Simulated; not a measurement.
# Hf2Te: a trial structure relaxed, part 3 of 4

Aim: relax Hf2Te from this start, marcasite type (Pnnm, No. 58), and see where it ends.

DFT PBE, scalar-relativistic, plane waves, PAW. The steps go on from the part before.

## 4. Rough relaxation on the coarse mesh

Contents of input.yaml:

```yaml
crystal:
  lattice:
    - [5.8820990199, 0.0, 0.0]
    - [0.0, 7.1995686519, 0.0]
    - [0.0, 0.0, 3.659913154]
  atoms:
    - { symbol: Hf, position: [0.188092062, 0.3535331596, 0.0] }
    - { symbol: Hf, position: [0.811907938, 0.6464668404, 0.0] }
    - { symbol: Hf, position: [0.688092062, 0.1464668404, 0.5] }
    - { symbol: Hf, position: [0.311907938, 0.8535331596, 0.5] }
    - { symbol: Te, position: [0.0, 0.0, 0.0] }
    - { symbol: Te, position: [0.5, 0.5, 0.5] }
basis:
  ecutwfc: 420
kpoints:
  mp_grid: { grid: [4, 4, 6] }
hamiltonian:
  xc: pbe
scf:
  occupations: { method: gaussian, width: 0.1 }
  lower_state_search: "off"
output:
  forces: true
  stress: true
  eigenvalues: true
relax:
  adjacent_minimum: "off"
  f_tol: 0.04
  max_steps: 70
  cell: { stress_tol: 0.4 }
```

Launch:

```sh
dft run input.yaml --threads 1 --pin off --max-ram 2560MiB --backend cpu --events-out ev --progress --plain --runs-dir out
```

Output:

```text
Warning: RAYON_NUM_THREADS=1 ignored (pool sized by the plan → 1); use --threads N
Engine: dft, x86_64-unknown-linux-gnu
Pseudopotentials: kind: paw
Pseudopotential: Hf, paw, valence charge 26, recommended cutoff 420 eV (normal), Hf.paw
Pseudopotential: Te, paw, valence charge 16, recommended cutoff 420 eV (normal), Te.paw
Functional definition: PBE
  parameter kappa = 0.804
  parameter beta = 0.06672455060314922
  exchange = pbe_x(kappa = kappa, mu = beta*pi^2/3)
  correlation = pbe_c(beta = beta)
Crystal: 6 atoms, lattice volume = 154.992 Å³
Basis set: ecut = 420 eV, 3015 PW (Γ), exchange–correlation on 80×100×50 points (8 copies of the dense FFT grid, shifted against one another)
Bands: 82, of which v1, the nominal top of the filled ones, is band 68 counted from 1 (67 counted from 0)
Symmetry: 8 space group operations
Space group: Pnnm (ITA 58), of the structure as read, at distance tolerance 5.4e-5 Å
k-points: 36 of 96
Non-local potential: Hf, projectors of the file, l = 0: 3, l = 1: 2, l = 2: 2, l = 3: 3
Non-local potential: Te, projectors of the file, l = 0: 2, l = 1: 2, l = 2: 2, l = 3: 2
PAW form: soft (Blöchl's): semilocal exchange-correlation on the pseudo side does not see the compensation charge
PAW one-centre angular grid: Hf, 590 points (default); XC on 64 Gauss nodes
PAW one-centre angular grid: Te, 590 points (default); XC on 64 Gauss nodes
Initial density: superposition of atomic densities (neutral atoms: chi_scale 0, normalization atom), corrected by the library's trained network
Initial wavefunctions: pseudopotential atomic-orbital guess
Functional: x = pbe(κ = 0.804, μ = 0.2195149727645171), c = pbe(β = 0.06672455060314922)
SCF iter   1: F=—  HF=-76844.256947 eV  |F-HF|=—  |Δ(HF+E_count)|=         —  Δρ=4.38e-3  dr2=2.88e-2  ethr=1.77e-3  ⟨swp⟩=5.6  Hψ=10119  notcnv=0
preconditioner: auto → Kerker (q_TF=auto, 2.669 Å⁻¹)  [metal: Δε(μ)=0.028 eV  Ē_g=12.025 eV  σ=0.100 eV  W_gap=0.16  n_scr=44 (ndim 8)  ℏωp=27.3 eV  f_vac=0.000  D(μ)=2.32/eV (n_scr^D=8)]
SCF iter   2: F=—  HF=-76844.255180 eV  |F-HF|=—  |Δ(HF+E_count)|=   1.77e-3  Δρ=2.69e-3  dr2=1.11e-2  ethr=2.12e-5  ⟨swp⟩=2.0  Hψ=4808  notcnv=0
SCF iter   3: F=—  HF=-76844.254647 eV  |F-HF|=—  |Δ(HF+E_count)|=   5.33e-4  Δρ=7.20e-4  dr2=1.19e-3  ethr=8.18e-6  ⟨swp⟩=2.0  Hψ=4201  notcnv=0
SCF iter   4: F=—  HF=-76844.253749 eV  |F-HF|=—  |Δ(HF+E_count)|=   8.98e-4  Δρ=3.69e-4  dr2=3.02e-4  ethr=8.74e-7  ⟨swp⟩=2.0  Hψ=5177  notcnv=0
SCF iter   5: F=—  HF=-76844.253706 eV  |F-HF|=—  |Δ(HF+E_count)|=   4.29e-5  Δρ=1.20e-4  dr2=3.31e-5  ethr=2.22e-7  ⟨swp⟩=3.0  Hψ=5122  notcnv=0
SCF iter   6: F=—  HF=-76844.253580 eV  |F-HF|=—  |Δ(HF+E_count)|=   1.26e-4  Δρ=3.90e-5  dr2=3.39e-6  ethr=2.43e-8  ⟨swp⟩=2.0  Hψ=4235  notcnv=0
SCF iter   7: F=—  HF=-76844.253579 eV  |F-HF|=—  |Δ(HF+E_count)|=   3.29e-7  Δρ=1.16e-5  dr2=3.03e-7  ethr=2.49e-9  ⟨swp⟩=2.0  Hψ=5173  notcnv=0
SCF iter   8: F=-76844.253579 eV  HF=-76844.253579 eV  |F-HF|=8.73e-11  |Δ(HF+E_count)|=   1.20e-7  Δρ=2.74e-6  dr2=1.33e-8  ethr=7.35e-11  ⟨swp⟩=9.7  Hψ=13866  notcnv=0
SCF 1 converged in 8 iterations: F = -76844.253579 eV  dr2 = 1.33e-8
relax step   1: F+E_penalty+E_count = -76844.25357917 eV  Δ(F+E_penalty+E_count) = +0.000e0 eV  max|allowed force component| = 1.008e-1 eV/Å  Δτ_max = 0.0000 Å  P = +0.220 GPa  Ω = 154.992 Å³  (8 SCF iters, dr2 threshold 1.00e-7 eV, accepted)
Crystal: 6 atoms, lattice volume = 154.342 Å³
Basis set: ecut = 420 eV, 2985 PW (Γ), exchange–correlation on 80×100×50 points (8 copies of the dense FFT grid, shifted against one another)
Initial density: handed on by an earlier stage of this run
Initial wavefunctions: those handed on with the density
iter 1 solved again at ethr=1.12e-5 eV; its pass at ethr=3.10e-3 eV (dr2=1.52e-2 eV) is discarded
SCF iter   1: F=—  HF=-76844.269967 eV  |F-HF|=—  |Δ(HF+E_count)|=         —  Δρ=4.02e-3  dr2=1.53e-2  ethr=1.12e-5  ⟨swp⟩=1.7  Hψ=15080  notcnv=0
preconditioner: auto → Kerker (q_TF=auto, 2.671 Å⁻¹)  [metal: Δε(μ)=0.046 eV  Ē_g=12.049 eV  σ=0.100 eV  W_gap=0.25  n_scr=44 (ndim 8)  ℏωp=27.4 eV  f_vac=0.000  D(μ)=2.99/eV (n_scr^D=12)]
SCF iter   2: F=—  HF=-76844.267748 eV  |F-HF|=—  |Δ(HF+E_count)|=   2.22e-3  Δρ=2.34e-3  dr2=6.39e-3  ethr=1.12e-5  ⟨swp⟩=1.0  Hψ=2952  notcnv=0
SCF iter   3: F=—  HF=-76844.266429 eV  |F-HF|=—  |Δ(HF+E_count)|=   1.32e-3  Δρ=3.05e-4  dr2=1.40e-4  ethr=4.70e-6  ⟨swp⟩=2.0  Hψ=4685  notcnv=0
SCF iter   4: F=—  HF=-76844.266323 eV  |F-HF|=—  |Δ(HF+E_count)|=   1.06e-4  Δρ=1.83e-4  dr2=6.11e-5  ethr=1.03e-7  ⟨swp⟩=2.0  Hψ=5411  notcnv=0
SCF iter   5: F=—  HF=-76844.266287 eV  |F-HF|=—  |Δ(HF+E_count)|=   3.63e-5  Δρ=6.44e-5  dr2=1.03e-5  ethr=4.49e-8  ⟨swp⟩=2.0  Hψ=4928  notcnv=0
SCF iter   6: F=—  HF=-76844.266284 eV  |F-HF|=—  |Δ(HF+E_count)|=   2.28e-6  Δρ=2.14e-5  dr2=9.15e-7  ethr=7.56e-9  ⟨swp⟩=2.0  Hψ=4473  notcnv=0
SCF iter   7: F=-76844.266284 eV  HF=-76844.266284 eV  |F-HF|=8.68e-8  |Δ(HF+E_count)|=   5.10e-8  Δρ=6.79e-6  dr2=1.25e-7  ethr=4.41e-10  ⟨swp⟩=6.1  Hψ=12774  notcnv=0
SCF 2 converged in 7 iterations: F = -76844.266284 eV  dr2 = 1.25e-7
relax step   2: F+E_penalty+E_count = -76844.26628416 eV  Δ(F+E_penalty+E_count) = -1.270e-2 eV  max|allowed force component| = 5.080e-2 eV/Å  Δτ_max = 0.0449 Å  P = +0.248 GPa  Ω = 154.342 Å³  energy of the carried Pulay correction = +1.355e-4 eV  (7 SCF iters, dr2 threshold 6.00e-7 eV, accepted)
Crystal: 6 atoms, lattice volume = 155.316 Å³
Basis set: ecut = 420 eV, 2999 PW (Γ), exchange–correlation on 80×100×50 points (8 copies of the dense FFT grid, shifted against one another)
iter 1 solved again at ethr=2.72e-6 eV; its pass at ethr=3.10e-3 eV (dr2=3.70e-3 eV) is discarded
SCF iter   1: F=—  HF=-76844.267051 eV  |F-HF|=—  |Δ(HF+E_count)|=         —  Δρ=1.15e-3  dr2=3.49e-3  ethr=2.72e-6  ⟨swp⟩=2.0  Hψ=12391  notcnv=0
preconditioner: auto → Kerker (q_TF=auto, 2.669 Å⁻¹)  [metal: Δε(μ)=0.034 eV  Ē_g=12.034 eV  σ=0.100 eV  W_gap=0.19  n_scr=44 (ndim 8)  ℏωp=27.3 eV  f_vac=0.000  D(μ)=3.03/eV (n_scr^D=12)]
SCF iter   2: F=—  HF=-76844.266493 eV  |F-HF|=—  |Δ(HF+E_count)|=   5.59e-4  Δρ=6.47e-4  dr2=1.22e-3  ethr=2.56e-6  ⟨swp⟩=1.1  Hψ=2958  notcnv=0
SCF iter   3: F=—  HF=-76844.266223 eV  |F-HF|=—  |Δ(HF+E_count)|=   2.70e-4  Δρ=1.07e-4  dr2=2.67e-5  ethr=8.94e-7  ⟨swp⟩=2.5  Hψ=4198  notcnv=0
SCF iter   4: F=—  HF=-76844.266092 eV  |F-HF|=—  |Δ(HF+E_count)|=   1.31e-4  Δρ=7.51e-5  dr2=9.98e-6  ethr=1.96e-8  ⟨swp⟩=2.0  Hψ=5415  notcnv=0
SCF iter   5: F=—  HF=-76844.266092 eV  |F-HF|=—  |Δ(HF+E_count)|=   9.85e-9  Δρ=2.45e-5  dr2=1.60e-6  ethr=7.34e-9  ⟨swp⟩=2.0  Hψ=5382  notcnv=0
SCF iter   6: F=—  HF=-76844.266091 eV  |F-HF|=—  |Δ(HF+E_count)|=   4.51e-7  Δρ=6.79e-6  dr2=1.63e-7  ethr=1.18e-9  ⟨swp⟩=2.0  Hψ=4457  notcnv=0
SCF iter   7: F=-76844.266091 eV  HF=-76844.266091 eV  |F-HF|=2.43e-8  |Δ(HF+E_count)|=   1.32e-8  Δρ=2.88e-6  dr2=2.34e-8  ethr=1.19e-10  ⟨swp⟩=4.3  Hψ=10688  notcnv=0
SCF 3 converged in 7 iterations: F = -76844.266091 eV  dr2 = 2.34e-8
relax step   3: F+E_penalty+E_count = -76844.26609118 eV  Δ(F+E_penalty+E_count) = +1.930e-4 eV  max|allowed force component| = 3.038e-2 eV/Å  Δτ_max = 0.0094 Å  P = -0.340 GPa  Ω = 155.316 Å³  energy of the carried Pulay correction = -6.727e-5 eV  (7 SCF iters, dr2 threshold 1.61e-7 eV, accepted)
Crystal: 6 atoms, lattice volume = 154.794 Å³
Basis set: ecut = 420 eV, 2995 PW (Γ), exchange–correlation on 80×100×50 points (8 copies of the dense FFT grid, shifted against one another)
iter 1 solved again at ethr=7.95e-7 eV; its pass at ethr=3.10e-3 eV (dr2=1.08e-3 eV) is discarded
SCF iter   1: F=—  HF=-76844.267629 eV  |F-HF|=—  |Δ(HF+E_count)|=         —  Δρ=5.97e-4  dr2=1.09e-3  ethr=7.95e-7  ⟨swp⟩=2.0  Hψ=12062  notcnv=0
preconditioner: auto → Kerker (q_TF=auto, 2.670 Å⁻¹)  [metal: Δε(μ)=0.041 eV  Ē_g=12.044 eV  σ=0.100 eV  W_gap=0.22  n_scr=44 (ndim 8)  ℏωp=27.4 eV  f_vac=0.000  D(μ)=2.86/eV (n_scr^D=12)]
SCF iter   2: F=—  HF=-76844.267449 eV  |F-HF|=—  |Δ(HF+E_count)|=   1.80e-4  Δρ=3.31e-4  dr2=3.60e-4  ethr=7.95e-7  ⟨swp⟩=1.2  Hψ=2964  notcnv=0
SCF iter   3: F=—  HF=-76844.267245 eV  |F-HF|=—  |Δ(HF+E_count)|=   2.04e-4  Δρ=5.55e-5  dr2=8.20e-6  ethr=2.64e-7  ⟨swp⟩=2.0  Hψ=3377  notcnv=0
SCF iter   4: F=—  HF=-76844.267240 eV  |F-HF|=—  |Δ(HF+E_count)|=   5.23e-6  Δρ=3.93e-5  dr2=2.84e-6  ethr=6.03e-9  ⟨swp⟩=2.0  Hψ=5411  notcnv=0
SCF iter   5: F=-76844.267239 eV  HF=-76844.267239 eV  |F-HF|=1.63e-7  |Δ(HF+E_count)|=   7.82e-7  Δρ=1.71e-5  dr2=5.52e-7  ethr=4.35e-10  ⟨swp⟩=3.9  Hψ=12879  notcnv=0
SCF 4 converged in 5 iterations: F = -76844.267239 eV  dr2 = 5.52e-7
relax step   4: F+E_penalty+E_count = -76844.26723911 eV  Δ(F+E_penalty+E_count) = -1.148e-3 eV  max|allowed force component| = 1.405e-3 eV/Å  Δτ_max = 0.0023 Å  P = -0.002 GPa  Ω = 154.794 Å³  energy of the carried Pulay correction = +4.119e-5 eV  (5 SCF iters, dr2 threshold 5.91e-7 eV, accepted)
Initial wavefunctions: pseudopotential atomic-orbital guess (no wavefunctions were taken with the density)
iter 1 solved again at ethr=6.80e-8 eV; its pass at ethr=3.10e-3 eV (dr2=9.25e-5 eV) is discarded
SCF iter   1: F=—  HF=-76844.267266 eV  |F-HF|=—  |Δ(HF+E_count)|=         —  Δρ=1.06e-4  dr2=9.53e-7  ethr=6.80e-8  ⟨swp⟩=4.0  Hψ=18526  notcnv=0
preconditioner: auto → Kerker (q_TF=auto, 2.670 Å⁻¹)  [metal: Δε(μ)=0.031 eV  Ē_g=12.040 eV  σ=0.100 eV  W_gap=0.17  n_scr=44 (ndim 8)  ℏωp=27.4 eV  f_vac=0.000  D(μ)=2.88/eV (n_scr^D=12)]
SCF iter   2: F=—  HF=-76844.267217 eV  |F-HF|=—  |Δ(HF+E_count)|=   4.92e-5  Δρ=5.46e-5  dr2=4.40e-7  ethr=7.01e-10  ⟨swp⟩=2.1  Hψ=5125  notcnv=0
SCF iter   3: F=—  HF=-76844.267235 eV  |F-HF|=—  |Δ(HF+E_count)|=   1.86e-5  Δρ=5.12e-6  dr2=6.76e-8  ethr=3.24e-10  ⟨swp⟩=2.0  Hψ=4211  notcnv=0
SCF iter   4: F=—  HF=-76844.267235 eV  |F-HF|=—  |Δ(HF+E_count)|=   2.07e-7  Δρ=5.89e-6  dr2=2.38e-8  ethr=4.97e-11  ⟨swp⟩=2.3  Hψ=5023  notcnv=0
SCF iter   5: F=-76844.267235 eV  HF=-76844.267235 eV  |F-HF|=2.10e-9  |Δ(HF+E_count)|=   1.80e-7  Δρ=1.06e-6  dr2=1.99e-9  ethr=2.82e-12  ⟨swp⟩=3.9  Hψ=13075  notcnv=0
SCF 5 converged in 5 iterations: F = -76844.267235 eV  dr2 = 1.99e-9
relax step   5: F+E_penalty+E_count = -76844.26723533 eV  Δ(F+E_penalty+E_count) = +3.784e-6 eV  max|allowed force component| = 1.476e-3 eV/Å  Δτ_max = 0.0000 Å  P = -0.003 GPa  Ω = 154.794 Å³  stress off target by 1.37e-2 GPa  SCF on the basis re-selected at this cell (its energy is not comparable with the rows above)  (5 SCF iters)
basis re-selected at this cell: Δ(F+E_penalty+E_count) = +3.784e-6 eV, ΔP = -0.001 GPa vs the last step (what re-selecting the basis moved, of the pressure what is left beyond the Pulay correction that the steps carried, after the strain that the cell walked since its last selection, with what the two solves' SCF thresholds leave and, on support functions, any second-order correction that the steps lacked; it is no measure of the basis error at this ecutwfc). This SCF's stress stands 1.37e-2 GPa from its target on what of the cell is left free (relax.cell.stress_tol is 4.00e-1 GPa) and its largest allowed force component is 1.48e-3 eV/Å (relax.f_tol is 4.00e-2 eV/Å): within both
SCF converged after 5 iterations
Free energy (F): -76844.267235 eV
Harris-Foulkes:  -76844.267235 eV  (|F-HF|=2.10e-9)
Internal energy: -76844.252838 eV  (E = F + TS)
E sigma→0 (E₀):  -76844.260037 eV
Entropy (-TS):   -0.014397 eV (-2.400 meV/atom)
Fermi energy:    15.851897 eV
--- Per-component energies (eV) ---
  E_band       = -679.886163
  E_kinetic    = 2050.614757
  E_local      = -25155.017159  (includes V_loc(G=0)·N_el)
  E_nonlocal   = -5599.269720
  E_hartree    = 12175.336725
  E_xc         = -1445.030530
  E_vxc        = -1268.825375  (∫ρ·V_xc dr)
  E_paw        = -37031.204072  (= ΣΔE_a)
  E_vpaw       = 4941.937832  (= ΣTr[D̂ρ^β])
  E_aug_tail   = -0.000385  (compensation charges beyond the density's cutoff)
  E_ewald      = -21839.682455
  E_smearing   = -0.014397  (= −TS)
  E_closure    = 0.000000  (closes the sum)
  Σ components = -76844.267235   (vs F -76844.267235, Δ=0.00e0)
--- Forces (eV/Å), atoms counted from 1 ---
  atom   1  Hf     0.00147595     0.00143393     0.00000000
  atom   2  Hf    -0.00147595    -0.00143393     0.00000000
  atom   3  Hf     0.00147595    -0.00143393     0.00000000
  atom   4  Hf    -0.00147595     0.00143393     0.00000000
  atom   5  Te     0.00000000     0.00000000     0.00000000
  atom   6  Te     0.00000000     0.00000000     0.00000000
  max |Σ_I F_I| component: 5.05e-29 eV/Å
--- Stress (GPa, compression-positive) ---
       -0.013743      -0.000000       0.000000
       -0.000000       0.006613       0.000000
        0.000000       0.000000      -0.002050
  P = ⅓ Tr σ = -0.0031 GPa (-0.031 kbar)
--- Band table (eV; the first three rows and the last of 36) ---
  k-point 0: bands = ["-46.7845", "-46.7803", "-46.7686", "-46.7660", "-21.9622", "-21.9618", "-21.9613", "-21.9503", "-21.9230", "-21.9229", "-21.8999", "-21.8990", "-21.8883", "-21.8882", "-15.6134", "-15.5940", "-15.5755", "-15.5031", "-15.4367", "-15.4108", "-15.4068", "-15.3935", "-15.3777", "-15.3652", "-15.1257", "-15.1092", "2.2376", "3.0159", "3.1964", "3.2028", "3.2042", "3.2096", "3.2119", "3.2122", "3.2147", "3.2150", "3.2370", "3.2385", "3.2414", "3.2415", "3.2422", "3.2424", "3.2436", "3.2499", "3.2633", "3.2646", "3.2659", "3.2699", "3.2728", "3.2807", "3.2818", "3.2822", "3.2952", "3.3011", "3.3159", "3.3579", "9.4475", "9.9020", "11.0979", "11.5731", "12.5556", "12.9602", "13.5147", "14.0134", "14.5351", "15.6357", "15.7004", "15.7131", "15.9011", "16.3981", "16.6971", "16.7449", "16.9222", "16.9576", "16.9932", "17.8948", "18.0648", "18.8002", "19.0530", "19.2521", "19.3407", "19.7609"]
  k-point 1: bands = ["-46.7833", "-46.7797", "-46.7676", "-46.7653", "-21.9638", "-21.9634", "-21.9600", "-21.9506", "-21.9198", "-21.9197", "-21.8993", "-21.8985", "-21.8894", "-21.8893", "-15.6035", "-15.5863", "-15.5694", "-15.5077", "-15.4648", "-15.4391", "-15.4229", "-15.4107", "-15.4039", "-15.3648", "-15.1225", "-15.1078", "2.4458", "3.0756", "3.2001", "3.2058", "3.2085", "3.2091", "3.2095", "3.2119", "3.2176", "3.2214", "3.2360", "3.2396", "3.2400", "3.2413", "3.2425", "3.2428", "3.2471", "3.2562", "3.2630", "3.2667", "3.2686", "3.2698", "3.2733", "3.2783", "3.2800", "3.2828", "3.2965", "3.3016", "3.3330", "3.4149", "9.7647", "10.1925", "11.1510", "11.5765", "11.6698", "12.1605", "13.0964", "14.0102", "15.3633", "15.4520", "15.6541", "15.8810", "15.8844", "16.0926", "16.2285", "16.8072", "17.1602", "17.4360", "17.5005", "17.5459", "18.1365", "19.0189", "19.1793", "19.2819", "19.5170", "19.8598"]
  k-point 2: bands = ["-46.7808", "-46.7787", "-46.7655", "-46.7642", "-21.9669", "-21.9667", "-21.9571", "-21.9519", "-21.9136", "-21.9135", "-21.8972", "-21.8968", "-21.8915", "-21.8915", "-15.5812", "-15.5706", "-15.5581", "-15.5291", "-15.5142", "-15.4964", "-15.4802", "-15.4765", "-15.3899", "-15.3673", "-15.1151", "-15.1061", "2.8791", "3.1067", "3.2043", "3.2051", "3.2083", "3.2088", "3.2115", "3.2127", "3.2284", "3.2292", "3.2343", "3.2362", "3.2407", "3.2410", "3.2431", "3.2449", "3.2537", "3.2551", "3.2650", "3.2684", "3.2694", "3.2733", "3.2743", "3.2761", "3.2846", "3.2852", "3.2996", "3.3025", "3.4537", "3.6534", "10.1124", "10.2753", "10.5026", "10.8485", "11.2344", "11.5438", "13.8046", "14.4000", "14.7051", "14.7340", "15.4792", "15.6916", "16.5779", "16.6758", "16.8618", "17.1536", "17.7105", "17.9062", "17.9453", "18.0086", "18.1200", "18.7453", "19.1145", "19.2470", "19.5920", "19.7072"]
  k-point 35: bands = ["-46.7788", "-46.7788", "-46.7641", "-46.7641", "-21.9683", "-21.9683", "-21.9543", "-21.9543", "-21.9108", "-21.9108", "-21.8955", "-21.8955", "-21.8926", "-21.8926", "-15.5912", "-15.5912", "-15.5521", "-15.5521", "-15.5218", "-15.5218", "-15.4914", "-15.4914", "-15.3714", "-15.3714", "-15.1090", "-15.1090", "3.0790", "3.0790", "3.2018", "3.2018", "3.2112", "3.2112", "3.2137", "3.2137", "3.2302", "3.2302", "3.2371", "3.2371", "3.2414", "3.2414", "3.2431", "3.2431", "3.2550", "3.2550", "3.2678", "3.2678", "3.2697", "3.2697", "3.2736", "3.2736", "3.2871", "3.2871", "3.2996", "3.2996", "3.7223", "3.7223", "9.6565", "9.6565", "10.8558", "10.8558", "11.2781", "11.2781", "14.5454", "14.5454", "15.0902", "15.0902", "15.6086", "15.6086", "16.1663", "16.1663", "16.4589", "16.4589", "17.5250", "17.5250", "18.4411", "18.4411", "19.3859", "19.3859", "19.5765", "19.5765", "19.8212", "19.8212"]
--- Relaxed structure (4 steps of the walk, 4 accepted, 1 SCFs on fresh bases) ---
  F+E_penalty+E_count = -76844.26723533 eV   max|allowed force component| = 1.476e-3 eV/Å   (the final SCF, on the basis selected at the relaxed cell)
  cell:  # Å, volume = 154.7941 Å³
    - [5.920772656487364, -5.2724155142106795e-34, -1.054483102842136e-34]
    - [-6.453328535864695e-34, 7.2725300035492415, -3.045777136725845e-18]
    - [-6.561121405311328e-35, -1.5483260658836212e-18, 3.594930962150408]
  atoms:
    - { symbol: Hf, position: [0.18240734375342119, 0.35121390262145485, -2.532589507963778e-19] }
    - { symbol: Hf, position: [0.8175926562465787, 0.6487860973785452, 2.5325895079637796e-19] }
    - { symbol: Hf, position: [0.6824073437534212, 0.14878609737854517, 0.49999999999999994] }
    - { symbol: Hf, position: [0.3175926562465788, 0.8512139026214548, 0.49999999999999994] }
    - { symbol: Te, position: [1.9661048095336762e-19, 8.031608372903503e-20, 3.494448638205716e-36] }
    - { symbol: Te, position: [0.5, 0.49999999999999994, 0.49999999999999994] }
```

Run time: 4.5 min. Hardware: 1 thread of an x86-64 CPU, shared host; peak memory 0.67 GiB.

Step by step:

| step | E - E(step 1) (eV/cell) | largest force component (eV/Å) | pressure (GPa) | volume (Å³) |
| --- | --- | --- | --- | --- |
| 1 | 0.0000 | 0.1008 | 0.22 | 154.99 |
| 2 | -0.0127 | 0.0508 | 0.25 | 154.34 |
| 3 | -0.0125 | 0.0304 | -0.34 | 155.32 |
| 4 | -0.0137 | 0.0014 | 0.00 | 154.79 |
| 5 | -0.0137 | 0.0015 | 0.00 | 154.79 |

Step 1 is the start. Step 5 repeats the geometry before it on a plane-wave basis chosen anew for that cell, so its energy need not be comparable with the rows above.

|  | before | after | change |
| --- | --- | --- | --- |
| a (Å) | 5.882 | 5.921 | +0.7 % |
| b (Å) | 7.200 | 7.273 | +1.0 % |
| c (Å) | 3.660 | 3.595 | -1.8 % |
| volume (Å³/atom) | 25.83 | 25.80 | -0.1 % |
| shortest distance (Å) | 2.775 | 2.773 | -0.1 % |
| space group (0.01 Å) | Pnnm | Pnnm | same |

Forces and stress were held to the start's 8 operations: a distortion of lower symmetry was not tested.

[end of part 3 of 4]
